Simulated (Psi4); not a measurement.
# CH6O3Sn (SMILES C[Sn](O)(O)O) at wB97X/def2-SVP (core potential)

What is the vertical ionisation energy of CH6O3Sn at wB97X/def2-SVP (core potential)? 

Program for the calculation: Psi4 1.11.

3 further runs of the same task are left out: 2 that didn't finish, 1 set aside as unsound or not needed. Runs told in other sessions of the task aren't counted.

## Step 1: Starting point

The species is CH6O3Sn (11 atoms), meant as a singlet with charge 0. As SMILES, `C[Sn](O)(O)O`. Geometry: relaxed at PBE0-D4/def2-TZVP. This is one conformer, not always the lowest.

Bond lengths: C1–Sn2 2.109 Å, Sn2–O3 1.959 Å, Sn2–O4 1.959 Å, Sn2–O5 1.959 Å, C1–H6 1.089 Å, C1–H7 1.089 Å, C1–H8 1.089 Å, O3–H9 0.961 Å, O4–H10 0.961 Å, O5–H11 0.961 Å. Some angles: C1–Sn2–O3 112.6°, C1–Sn2–O4 112.6°, C1–Sn2–O5 112.6°, O3–Sn2–O4 106.2°, O3–Sn2–O5 106.2°, O4–Sn2–O5 106.2°, Sn2–C1–H6 109.0°, Sn2–C1–H7 109.1°, Sn2–C1–H8 109.0°, Sn2–O3–H9 111.8°.

## Step 2: Energy and gradient at wB97X/def2-SVP (core potential)

Input file ch6o3sn.xyz:

```xyz
11
CH6O3Sn
C     -1.634780     0.821450     0.161210
Sn     0.242220    -0.121540    -0.023890
O      0.658370    -1.274060     1.505120
O      1.718000     1.160190    -0.160160
O      0.358560    -1.259930    -1.614460
H     -1.512400     1.751180     0.714920
H     -2.026840     1.031120    -0.832930
H     -2.314250     0.158830     0.695300
H      1.532360    -1.093390     1.861260
H      2.293460     0.964390    -0.904370
H      0.685300    -2.138250    -1.402000
```

Input file run.py:

```python
import numpy as np
from ase.calculators.psi4 import Psi4
from ase.io import read

a = read('ch6o3sn.xyz')
calc = Psi4(atoms=a, method='wb97x', basis='def2-SVP', memory='2200MB', num_threads=1, charge=0, multiplicity=1, label='psi4-calc')
calc.psi4.set_options({'puream': True, 'e_convergence': 1e-09, 'd_convergence': 1e-08, 'scf_type': 'pk', 'dft_radial_points': 99, 'dft_spherical_points': 590})
a.calc = calc

forces = a.get_forces()
print(f'energy: {a.get_potential_energy():.6f} eV')
print('forces / eV A^-1')
print(np.round(forces, 5))
```

Launch:

```console
$ python run.py
```

psi4-calc.dat:

```text
[...]
    !!!  WARNING: ECP capability is in beta. Please check occupations closely.  !!!
[...]
  Running in c1 symmetry.
[...]
  Nuclear repulsion =  302.222051701947294
[...]
  Multiplicity = 1
[...]
  Nalpha       = 29
  Nbeta        = 29
[...]
    Number of basis functions: 112
[...]
   @RKS iter   1:  -480.97873411614910   -2.12259e+00   9.98625e-03 ADIIS/DIIS
[...]
   @RKS iter  12:  -481.49086790440958   -6.76437e-12   3.53685e-09 DIIS
[...]
    Orbital Energies [Eh]
    ---------------------
    Doubly Occupied:
       1A    -19.184596     2A    -19.184577     3A    -19.184574
       4A    -10.288715     5A     -5.222033     6A     -3.572695
       7A     -3.572695     8A     -3.569410     9A     -1.181570
      10A     -1.181568    11A     -1.164630    12A     -1.158183
      13A     -1.158182    14A     -1.081338    15A     -1.045090
      16A     -1.045088    17A     -0.830773    18A     -0.639351
      19A     -0.575328    20A     -0.575314    21A     -0.528598
      22A     -0.528590    23A     -0.488850    24A     -0.454474
      25A     -0.433315    26A     -0.433292    27A     -0.398334
      28A     -0.398325    29A     -0.387249
[...]
  @RKS Final Energy:  -481.49086790440958
   => Energetics <=
    Nuclear Repulsion Energy =            302.2220517019472936
    One-Electron Energy =               -1344.8597893739388383
    Two-Electron Energy =                 597.2378059845367488
    DFT Exchange-Correlation Energy =     -36.0909362169548729
    Empirical Dispersion Energy =           0.0000000000000000
    VV10 Nonlocal Energy =                  0.0000000000000000
    Total Energy =                       -481.4908679044096971
[...]
 Multipole Moments:
 ------------------------------------------------------------------------------------
     Multipole            Electronic (a.u.)      Nuclear  (a.u.)        Total (a.u.)
 ------------------------------------------------------------------------------------
 L = 1.  Multiply by 2.5417464519 to convert [e a0] to [Debye]
 Dipole X            :          0.1778112           -0.2015278           -0.0237165
 Dipole Y            :         -0.0866040            0.0980447            0.0114407
 Dipole Z            :         -0.0188955            0.0208691            0.0019736
 Magnitude           :                                                    0.0264056
[...]
  -Total Gradient:
     Atom            X                  Y                   Z
    ------   -----------------  -----------------  -----------------
       1       -0.005470213776     0.002755674174     0.000545181659
       2        0.008038788936    -0.004024821133    -0.000800149771
       3       -0.000065723066     0.004708905064    -0.004650614564
       4       -0.004505383943    -0.004794992462    -0.001041035495
       5       -0.000161777374     0.002461830651     0.006165590246
       6       -0.000185726579    -0.005431691099    -0.003045354218
       7        0.002701586211    -0.001340476639     0.005444362254
       8        0.004231107027     0.003377700235    -0.003065513587
       9       -0.002196723958     0.000001479447    -0.001642104722
      10       -0.001956074141    -0.000225292544     0.001913842316
      11       -0.000679924285     0.002650535390     0.000206803139
[...]
```

On the terminal:

```text
energy: -13102.033874 eV
forces / eV A^-1
[[ 2.8129e-01 -1.4170e-01 -2.8030e-02]
 [-4.1337e-01  2.0696e-01  4.1150e-02]
 [ 3.3800e-03 -2.4214e-01  2.3914e-01]
 [ 2.3168e-01  2.4657e-01  5.3530e-02]
 [ 8.3200e-03 -1.2659e-01 -3.1705e-01]
 [ 9.5500e-03  2.7931e-01  1.5660e-01]
 [-1.3892e-01  6.8930e-02 -2.7996e-01]
 [-2.1757e-01 -1.7369e-01  1.5764e-01]
 [ 1.1296e-01 -8.0000e-05  8.4440e-02]
 [ 1.0059e-01  1.1590e-02 -9.8410e-02]
 [ 3.4960e-02 -1.3630e-01 -1.0630e-02]]
```

It took 70 s on 1 thread of Intel Xeon Platinum 8259CL at 2.50GHz (Skylake/Cascade Lake), shared host; peak memory 1 GiB.

## Step 3: The doublet cation

Input file job.dat:

```
memory 2.2 GB

molecule {
  1 2
  C     -3.08928647     1.55231553     0.30464275
  Sn     0.45772946    -0.22967731    -0.04514556
  O      1.24413899    -2.40762447     2.84426458
  O      3.24654948     2.19244135    -0.30265854
  O      0.67758020    -2.38092264    -3.05088724
  H     -2.85802179     3.30925059     1.35100300
  H     -3.83017250     1.94853440    -1.57400958
  H     -4.37329868     0.30014520     1.31392657
  H      2.89574072    -2.06620765     3.51727165
  H      4.33401128     1.82243298    -1.70901162
  H      1.29502931    -4.04070689    -2.64939603
  units au
  symmetry c1
  no_reorient
  no_com
}

set {
  basis                def2-SVP
  reference            uks
  puream               true
  e_convergence        1e-09
  d_convergence        1e-08
  scf_type             pk
  dft_radial_points    99
  dft_spherical_points 590
  maxiter              100
}

result, w = gradient("wb97x", return_wfn=True)
oeprop(w, "MULLIKEN_CHARGES", "WIBERG_LOWDIN_INDICES", "LOWDIN_CHARGES")
```

Launch:

```console
$ psi4 -n 1 job.dat job.out
```

job.out, shortened:

```text
[...]
    !!!  WARNING: ECP capability is in beta. Please check occupations closely.  !!!
[...]
  Running in c1 symmetry.
[...]
  Nuclear repulsion =  302.222051869139761
[...]
  Multiplicity = 2
[...]
  Nalpha       = 29
  Nbeta        = 28
[...]
    Number of basis functions: 112
[...]
   @UKS iter   1:  -480.69092719479028   -1.86735e+00   8.72538e-03 DIIS/ADIIS
[...]
   @UKS iter  25:  -481.09877555590339   -9.49285e-12   4.34480e-09 DIIS
[...]
   @S^2 Observed:                7.692583126E-01
[...]
  @UKS Final Energy:  -481.09877555590339
   => Energetics <=
    Nuclear Repulsion Energy =            302.2220518691397615
    One-Electron Energy =               -1331.3745804016421062
    Two-Electron Energy =                 583.9375525341496314
    DFT Exchange-Correlation Energy =     -35.8837995575506028
    Empirical Dispersion Energy =           0.0000000000000000
    VV10 Nonlocal Energy =                  0.0000000000000000
    Total Energy =                       -481.0987755559033872
  UHF NO Occupations:
  HONO-2 :   27  A 1.9977274
  HONO-1 :   28  A 1.9952811
[...]
 Multipole Moments:
[...]
  -Total Gradient:
     Atom            X                  Y                   Z
    ------   -----------------  -----------------  -----------------
       1        0.026455314551    -0.013283058204    -0.002605112924
       2       -0.006644960905     0.003348753690     0.000647448071
       3        0.007585681577     0.002776112926     0.003467607308
       4        0.004256547370    -0.001657453515    -0.007487615370
       5        0.002018453406    -0.008083987087     0.002658904631
       6       -0.008843264581    -0.005161175231    -0.004545219245
       7       -0.003847465495     0.001873766071     0.010352541695
       8       -0.001115560169     0.010219082742    -0.004447915186
       9       -0.009673740036    -0.000446909592    -0.009982878331
      10       -0.009057798906    -0.003161862838     0.010078632564
      11       -0.001382636027     0.013711849792     0.001891356391
[...]
```

Wall time 2.3 min (1 thread of Intel Xeon Platinum 8259CL at 2.50GHz (Skylake/Cascade Lake), shared host); peak memory 1 GiB.

## Step 4: Outcome

Level: wB97X/def2-SVP (core potential).

| quantity | value |
| --- | --- |
| singlet CH6O3Sn: total energy | -481.49087 Eh |
| singlet CH6O3Sn: dipole moment | 0.07 D |
| singlet CH6O3Sn: HOMO energy | -10.54 eV |
| singlet CH6O3Sn: LUMO energy | 1.80 eV |
| singlet CH6O3Sn: HOMO–LUMO gap | 12.34 eV |
| singlet CH6O3Sn: largest force on an atom | 0.464 eV/Å |
| doublet cation: total energy | -481.09878 Eh |
| doublet cation: HOMO energy (highest over α and β) | -16.25 eV |
| doublet cation: LUMO energy (lowest over α and β) | -10.78 eV |
| doublet cation: ⟨S²⟩ | 0.769 |
| doublet cation: largest force on an atom | 1.528 eV/Å |
| vertical ionisation energy (to the doublet cation) | 10.669 eV |

In words: The vertical ionisation energy comes to 10.67 eV (246 kcal/mol). The largest force (singlet CH6O3Sn) is 0.46 eV/Å: the shape isn't a stationary point for this species at this level. The negative HOMO energy of the first species, 10.54 eV, lies 0.13 eV below that difference. Mulliken charges (doublet cation) run from -0.35 on O3 to +1.05 on Sn2; they depend strongly on the basis.
